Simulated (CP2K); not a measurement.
# CoI2 (SMILES [I][Co][I]): GFN1-xTB

What is the energy change on altering one bond length of CoI2 at GFN1-xTB? 

Program for the calculation: CP2K 2026.2.

8 further runs of the same task are left out: 6 that didn't finish, 2 set aside as unsound or not needed.

### 1 The structure to begin with

CoI2: 3 atoms, total charge 0, spin state quartet. SMILES: `[I][Co][I]`. The shape comes from GFN2-xTB, which is rough for such elements, and wasn't checked as a minimum.

Bond lengths: Co1–I2 2.354 Å, Co1–I3 2.353 Å. Angles: I2–Co1–I3 180.0°.

### 2 Energy and gradient at GFN1-xTB

molecule.xyz

```xyz
3

Co     0.000000     0.000000    -0.000270
I     -0.015490    -0.019450     2.353230
I      0.015490     0.019450    -2.352960
```

run.inp

```
&GLOBAL
  PROJECT run
  RUN_TYPE ENERGY_FORCE
  PRINT_LEVEL MEDIUM
&END GLOBAL

&FORCE_EVAL
  METHOD QUICKSTEP
  &DFT
    MULTIPLICITY 4
    UKS T
    &QS
      METHOD XTB
      EPS_DEFAULT 1.0E-10
      &XTB
        GFN_TYPE 1
        CHECK_ATOMIC_CHARGES F
      &END XTB
    &END QS
    &POISSON
      PERIODIC NONE
      POISSON_SOLVER ANALYTIC
    &END POISSON
    &SCF
      SCF_GUESS ATOMIC
      EPS_SCF 1.0E-07
      MAX_SCF 40
      &OT
        MINIMIZER CG
        PRECONDITIONER FULL_SINGLE_INVERSE
      &END OT
      &OUTER_SCF
        EPS_SCF 1.0E-07
        MAX_SCF 10
      &END OUTER_SCF
    &END SCF
    &PRINT
      &MOMENTS
        PERIODIC F
        REFERENCE COM
        MAX_MOMENT 1
      &END MOMENTS
      &MO_CUBES
        NLUMO 3
        NHOMO -1
        WRITE_CUBE F
      &END MO_CUBES
      &HIRSHFELD OFF
      &END HIRSHFELD
    &END PRINT
  &END DFT
  &SUBSYS
    &CELL
      ABC 12 12 16.7
      PERIODIC NONE
    &END CELL
    &TOPOLOGY
      COORD_FILE_NAME molecule.xyz
      COORD_FILE_FORMAT XYZ
      &CENTER_COORDINATES
      &END CENTER_COORDINATES
    &END TOPOLOGY
  &END SUBSYS
  &PRINT
    &FORCES ON
    &END FORCES
  &END PRINT
&END FORCE_EVAL
```

Started as:

```console
$ OMP_NUM_THREADS=1 cp2k.psmp -i run.inp -o run.out
```

Standard output:

```text
CP2K| version string:                                       CP2K version 2026.2
[...]
 GLOBAL| Method name                                                        CP2K
[...]
 GLOBAL| Run type                                                   ENERGY_FORCE
[...]
                             - Atoms:                                          3
[...]
                             - Spherical basis functions:                     27
[...]
 Number of electrons:                                                         13
[...]
     1 OT CG       0.80E-01    0.0     0.05239345       -11.3115786161 -1.13E+01
[...]
    19 OT CG       0.25E+00    0.0     0.00000008       -11.3840061011 -1.56E-12
  *** SCF run converged in    19 steps ***
[...]
 TB_DIPOLE| Moment [Debye]          0.00000726       0.00000912      -0.00109426
 TB_DIPOLE| Derivative [a.u.]       0.00000000       0.00000000       0.00000000
[...]
 ENERGY| Total FORCE_EVAL ( QS ) energy [hartree]            -11.384006101093084
 FORCES| Atomic forces [hartree/bohr]
 FORCES|   Atom     x               y               z               |f|
 FORCES|      1 -1.92062905E-06 -2.41163557E-06  2.91776313E-04   2.91792601E-04
 FORCES|      2 -4.93458361E-05 -6.19610402E-05  7.49612360E-03   7.49654208E-03
 FORCES|      3  5.12664652E-05  6.43726758E-05 -7.78789991E-03   7.78833468E-03
 FORCES| Sum    -1.35525272E-20  1.35525272E-19 -6.93889390E-18
 FORCES| Total atomic force                                       6.94023050E-18
[...]
```

It took 0.54 s on 1 thread of Arm Neoverse V2, shared host.

### 3 The distorted shape

molecule.xyz

```xyz
3

Co    -0.005421    -0.006807     0.823163
I     -0.020911    -0.026257     3.176663
I      0.015490     0.019450    -2.352960
```

run.inp

```
&global
 project run
 run_type ENERGY_FORCE
 print_level MEDIUM
&end global

&force_eval
 method QS
 &dft
  multiplicity 4
  unrestricted_kohn_sham T
  &qs
   method XTB
   eps_default 1.0E-10
   &xtb
    gfn_type 1
    check_atomic_charges F
   &end xtb
  &end qs
  &poisson
   periodic NONE
   poisson_solver ANALYTIC
  &end poisson
  &scf
   scf_guess ATOMIC
   eps_scf 1.0E-07
   max_scf 40
   &ot
    minimizer CG
    preconditioner FULL_SINGLE_INVERSE
   &end ot
   &outer_scf
    eps_scf 1.0E-07
    max_scf 10
   &end outer_scf
  &end scf
  &print
   &moments
    periodic F
    reference COM
    max_moment 1
   &end moments
   &mo_cubes
    nlumo 3
    nhomo -1
    write_cube F
   &end mo_cubes
   &hirshfeld OFF
   &end hirshfeld
  &end print
 &end dft
 &subsys
  &cell
   abc 12 12 17.5
   periodic NONE
  &end cell
  &topology
   coord_file_name molecule.xyz
   coord_file_format XYZ
   &center_coordinates
   &end center_coordinates
  &end topology
 &end subsys
 &print
  &forces ON
  &end forces
 &end print
&end force_eval
```

Started as:

```console
$ OMP_NUM_THREADS=1 cp2k.psmp run.inp > run.out
```

Standard output:

```text
CP2K| version string:                                       CP2K version 2026.2
[...]
 GLOBAL| Method name                                                        CP2K
[...]
 GLOBAL| Run type                                                   ENERGY_FORCE
[...]
                             - Atoms:                                          3
[...]
                             - Spherical basis functions:                     27
[...]
 Number of electrons:                                                         13
[...]
     1 OT CG       0.80E-01    0.0     0.08072579       -11.0735998325 -1.11E+01
[...]
    36 OT CG       0.73E-01    0.0     0.00000006       -11.3272445810 -2.68E-13
  *** SCF run converged in    36 steps ***
[...]
 TB_DIPOLE| Moment [Debye]         -0.00457612      -0.00574603       0.69506451
 TB_DIPOLE| Derivative [a.u.]       0.00000000       0.00000000       0.00000000
[...]
 ENERGY| Total FORCE_EVAL ( QS ) energy [hartree]            -11.327244580992149
 FORCES| Atomic forces [hartree/bohr]
 FORCES|   Atom     x               y               z               |f|
 FORCES|      1  2.86356489E-04  3.59564696E-04 -4.34959242E-02   4.34983529E-02
 FORCES|      2 -3.17883949E-05 -3.99150352E-05  4.83002409E-03   4.83029362E-03
 FORCES|      3 -2.54568094E-04 -3.19649661E-04  3.86659001E-02   3.86680593E-02
 FORCES| Sum     3.25260652E-19 -3.25260652E-19 -2.77555756E-17
 FORCES| Total atomic force                                       2.77593870E-17
[...]
```

It took 0.78 s on 1 thread of Arm Neoverse V2, shared host.

### 4 Results

Level: GFN1-xTB.

```
                                                          quantity         value
                                         first shape: total energy  -11.38401 Eh
            first shape: dipole moment (from atomic charges alone)        0.00 D
                   first shape: HOMO energy (highest over α and β)     -10.47 eV
                                    first shape: dispersion energy  -3.35 kJ/mol
                             first shape: largest force on an atom    0.400 eV/Å
                                     distorted shape: total energy  -11.32724 Eh
        distorted shape: dipole moment (from atomic charges alone)        0.70 D
               distorted shape: HOMO energy (highest over α and β)     -10.73 eV
                                distorted shape: dispersion energy  -3.00 kJ/mol
                         distorted shape: largest force on an atom    2.237 eV/Å
energy change with the Co1–I3 bond stretched from 2.353 to 3.176 Å      1.545 eV
```

With the Co1–I3 bond stretched from 2.353 to 3.176 Å the energy rises by 1.54 eV (149 kJ/mol). The first shape isn't relaxed at this level, so the change isn't measured from a minimum. The largest force (first shape) is 0.40 eV/Å: the shape isn't a stationary point for this species at this level. The dipole (distorted shape) comes from point charges on the atoms alone, without atomic dipoles, so it is partial.
